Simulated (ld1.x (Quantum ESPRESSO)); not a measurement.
# Zinc: generating and testing a PAW potential

Do these settings give a usable potential? It is generated, then checked for transferability, scattering, ghosts and hardness.

The numbers are computed with ld1.x (Quantum ESPRESSO) 7.5 (LDA (PW92), scalar-relativistic, spin-unpolarised reference atom).

## Step 1: Settings

The settings as typed:

| Quantity | Value |
| --- | --- |
| element | zinc (Zn, Z = 30) |
| type | PAW |
| frozen core | [Ar] |
| valence charge | 12 |
| reference configuration | 3d10 4s1 4p1 |
| partial waves | 4s (bound): rcut 1.85, rcutus 2.35 bohr; 4s channel at -0.15 Ry: rcut 1.85, rcutus 2.35 bohr; 4p (bound): rcut 2.45, rcutus 2.95 bohr; 4p channel at 1.95 Ry: rcut 2.45, rcutus 2.95 bohr; 3d (bound): rcut 0.70, rcutus 0.80 bohr; 3d channel at 0.55 Ry: rcut 0.70, rcutus 0.80 bohr |
| local potential | all-electron potential smoothed inside 1.20 bohr (lloc = -1) |
| core correction | Bessel-smoothed model core inside 0.65 bohr |
| augmentation charge | BESSEL, radius 0.60 bohr |

An earlier all-electron run gives the scale for the radii.

All-electron outer shells of the reference configuration (LDA (PW92), scalar-relativistic, ld1.x):

```csv
shell,level (eV),outermost node (bohr),outermost maximum (bohr)
3s,-130.84,0.28,0.59
3p,-85.48,0.25,0.59
3d,-12.60,–,0.56
4s,-7.64,0.85,2.04
4p,-2.25,0.92,2.85
```

## Step 2: Generating the potential

Contents of Zn.in:

```
 &input
   title='Zn', zed=30., rel=1, dft='PW', iswitch=3,
   config='[Ar] 3d10 4s1 4p1',
   nld=3, rlderiv=3.20, eminld=-3.0, emaxld=5.0, deld=0.02
 /
 &inputp
   pseudotype=3, lpaw=.true., tm=.true., lloc=-1, rcloc=1.20,
   nlcc=.true., new_core_ps=.true., rcore=0.65,
   which_augfun='BESSEL', rmatch_augfun=0.60,
   file_pseudopw='Zn.UPF', file_wfcaegen='ae.wfc', file_wfcncgen='nc.wfc', file_beta='beta', file_chi='chi', file_wfcusgen='us.wfc'
 /
6
4S  1  0   1.00   0.00  1.85  2.35  0.0
4S  1  0   0.00  -0.15  1.85  2.35  0.0
4P  2  1   1.00   0.00  2.45  2.95  0.0
4P  2  1   0.00   1.95  2.45  2.95  0.0
3D  3  2  10.00   0.00  0.70  0.80  0.0
3D  3  2   0.00   0.55  0.70  0.80  0.0
 &test
   configts(1)='3d10 4s1 4p1'
 /
```

Run with:

```
ld1.x < Zn.in > Zn.out
```

Output in Zn.out (without the banner and most projector matrices):

```text
     Program LD1 v.7.5
     --------------------------- All-electron run ----------------------------

     Zn
     scalar relativistic calculation

     atomic number is 30.00
     dft =PW   lsd =0 sic =0 latt =0  beta=0.20 tr2=1.0E-14
     Exchange-correlation= PW
                           (   1   4   0   0   0   0   0)
     mesh =1201 r(mesh) =  99.36527 a.u. xmin = -7.00 dx = 0.01250
     1 Ry =  13.60569312 eV, c = 137.03599908

     n l     nl                  e(Ry)          e(Ha)          e(eV)
     1 0     1S 1( 2.00)      -698.9299      -349.4650     -9509.4262
     2 0     2S 1( 2.00)       -85.1321       -42.5660     -1158.2809
     2 1     2P 1( 6.00)       -73.9079       -36.9539     -1005.5678
     3 0     3S 1( 2.00)        -9.6169        -4.8084      -130.8444
     3 1     3P 1( 6.00)        -6.2830        -3.1415       -85.4851
     3 2     3D 1(10.00)        -0.9259        -0.4630       -12.5982
     4 0     4S 1( 1.00)        -0.5616        -0.2808        -7.6410
     4 1     4P 1( 1.00)        -0.1657        -0.0828        -2.2538

     final scf error:  6.9E-15 reached in  33 iterations

     Etot =   -3586.259154 Ry,   -1793.129577 Ha,  -48793.541509 eV

     Ekin =    3641.885920 Ry,    1820.942960 Ha,   49550.382218 eV
     Encl =   -8643.076599 Ry,   -4321.538300 Ha, -117595.047849 eV
     Eh   =    1552.320012 Ry,     776.160006 Ha,   21120.389708 eV
     Exc  =    -137.388486 Ry,     -68.694243 Ha,   -1869.265585 eV

     normalization and overlap integrals

     s(1S/1S) =  1.000000  <r> =   0.0504  <r2> =    0.0034  r(max) =   0.0329
     s(2S/2S) =  1.000000  <r> =   0.2266  <r2> =    0.0606  r(max) =   0.1894
     s(2P/2P) =  1.000000  <r> =   0.1985  <r2> =    0.0483  r(max) =   0.1513
     s(3S/3S) =  1.000000  <r> =   0.6825  <r2> =    0.5387  r(max) =   0.5908
     s(3P/3P) =  1.000000  <r> =   0.7142  <r2> =    0.6035  r(max) =   0.5908
     s(3D/3D) =  1.000000  <r> =   0.9039  <r2> =    1.1036  r(max) =   0.5620
     s(4S/4S) =  1.000000  <r> =   2.5445  <r2> =    7.5698  r(max) =   2.0366
     s(4P/4P) =  1.000000  <r> =   3.8221  <r2> =   17.6694  r(max) =   2.8542

     ------------------------ End of All-electron run ------------------------

     --------------------- Generating PAW atomic setup --------------------

      Generating local potential from pseudized AE potential:
      Matching radius rcloc =   1.2000

      Local pseudo, rcloc= 1.190 Estimated cut-off energy=    17.46 Ry

      Computing core charge for nlcc:

       r > 0.65 : true rho core
      Core charge pseudized with two Bessel functions
      Integrated core pseudo-charge :   9.63
      Wfc-us  4S rcutus= 2.337  Estimated cut-off energy=     8.45 Ry
      Wfc-us  4S rcutus= 2.337  Estimated cut-off energy=     9.31 Ry
      Wfc-us  4P rcutus= 2.926  Estimated cut-off energy=     8.77 Ry
      Wfc-us  4P rcutus= 2.926  Estimated cut-off energy=    17.44 Ry
      Wfc-us  3D rcutus= 0.798  Estimated cut-off energy=   178.08 Ry
      Wfc-us  3D rcutus= 0.798  Estimated cut-off energy=   183.54 Ry

     Required augmentation: BESSEL   radius:    0.600000
     Suggested rho cutoff for augmentation: 270.53 Ry

     Estimated PAW energy = -237.999706 Ryd

     The PAW screened D coefficients
     1.86203     1.47349     0.00000     0.00000     0.00000     0.00000
     1.47349     1.16712     0.00000     0.00000     0.00000     0.00000
     0.00000     0.00000     0.23324     0.41035     0.00000     0.00000
     0.00000     0.00000     0.41035     0.71971     0.00000     0.00000
     0.00000     0.00000     0.00000     0.00000    -6.29333    -4.38566
     0.00000     0.00000     0.00000     0.00000    -4.38566    -3.05371

     The PAW descreened D coefficients (US)
    -3.36911    -2.63505     0.00000     0.00000     0.00000     0.00000
    -2.63505    -2.06253     0.00000     0.00000     0.00000     0.00000
     0.00000     0.00000    -0.97487    -1.67988     0.00000     0.00000
     0.00000     0.00000    -1.67988    -3.20024     0.00000     0.00000
     0.00000     0.00000     0.00000     0.00000    -3.86357    -2.55518
     0.00000     0.00000     0.00000     0.00000    -2.55518    -1.68490

     ------------------- End of pseudopotential generation -------------------

     [... the all-electron block is printed once more ...]


     Computing logarithmic derivative in   3.21418
     Computing logarithmic derivative in   3.21418
     Computing the partial wave expansion
     R is outside the sphere for l=    0 j= 0.00
     R is outside the sphere for l=    0 j= 0.00
     R is outside the sphere for l=    1 j= 0.00
     R is outside the sphere for l=    1 j= 0.00
     R is outside the sphere for l=    2 j= 0.00
     R is outside the sphere for l=    2 j= 0.00

     ---------------------- Testing the pseudopotential ----------------------

     Zn
     scalar relativistic calculation

     atomic number is 30.00   valence charge is 12.00
     dft = SLA  PW   NOGX NOGC   lsd =0 sic =0 latt =0  beta=0.20 tr2=1.0E-14
     mesh =1201 r(mesh) =  99.36527 xmin = -7.00 dx = 0.01250

     n l     nl             e AE (Ry)        e PS (Ry)    De AE-PS (Ry)
     3 2     3D   1(10.00)       -0.92595       -0.92597        0.00002
     1 0     4S   1( 1.00)       -0.56160       -0.56161        0.00000
     2 1     4P   1( 1.00)       -0.16565       -0.16565        0.00000

     eps = 1.9E-17  iter =  6

     Etot =   -3586.259154 Ry,   -1793.129577 Ha,  -48793.541509 eV
     Etotps =  -237.999775 Ry,    -118.999887 Ha,   -3238.151900 eV

     Ekin =     226.866632 Ry,     113.433316 Ha,    3086.677781 eV
     Encl =    -448.707882 Ry,    -224.353941 Ha,   -6104.981747 eV
     Ehrt =     121.229932 Ry,      60.614966 Ha,    1649.417247 eV
     Ecxc =    -137.388457 Ry,     -68.694228 Ha,   -1869.265181 eV
     (Ecc =     -20.940736 Ry,     -10.470368 Ha,    -284.913227 eV)

     ---------------------- End of pseudopotential test ----------------------
```

It took 3 s on 1 thread of Neoverse-V2, shared host. (Generation and the later configuration tests together.)

Partial waves on a coarse radial grid (AE all-electron, PS pseudo):

```csv
r (bohr),4p AE,4p PS,4s AE,4s PS
0.148,0.0998,0.0056,0.1784,0.0890
0.295,-0.0616,0.0219,-0.0549,0.1755
0.443,-0.1732,0.0483,-0.2733,0.2592
0.590,-0.1743,0.0829,-0.2678,0.3372
0.738,-0.1104,0.1245,-0.1306,0.4093
0.885,-0.0217,0.1703,0.0468,0.4735
1.033,0.0714,0.2188,0.2190,0.5298
1.180,0.1579,0.2672,0.3644,0.5771
1.328,0.2351,0.3141,0.4795,0.6158
1.475,0.3008,0.3574,0.5638,0.6453
1.623,0.3562,0.3964,0.6221,0.6663
1.770,0.4014,0.4297,0.6578,0.6789
1.918,0.4379,0.4575,0.6757,0.6838
2.065,0.4665,0.4795,0.6792,0.6813
2.213,0.4883,0.4964,0.6715,0.6717
2.360,0.5040,0.5086,0.6556,0.6556
2.508,0.5147,0.5168,0.6333,0.6333
2.655,0.5210,0.5216,0.6069,0.6069
2.802,0.5235,0.5235,0.5775,0.5775
2.950,0.5228,0.5228,0.5462,0.5462
3.098,0.5193,0.5193,0.5140,0.5140
3.245,0.5136,0.5136,0.4818,0.4818
3.393,0.5059,0.5059,0.4497,0.4497
3.540,0.4967,0.4967,0.4186,0.4186
3.688,0.4861,0.4861,0.3884,0.3884
3.835,0.4746,0.4746,0.3596,0.3596
```

(Part 1 of 2 ends here.)
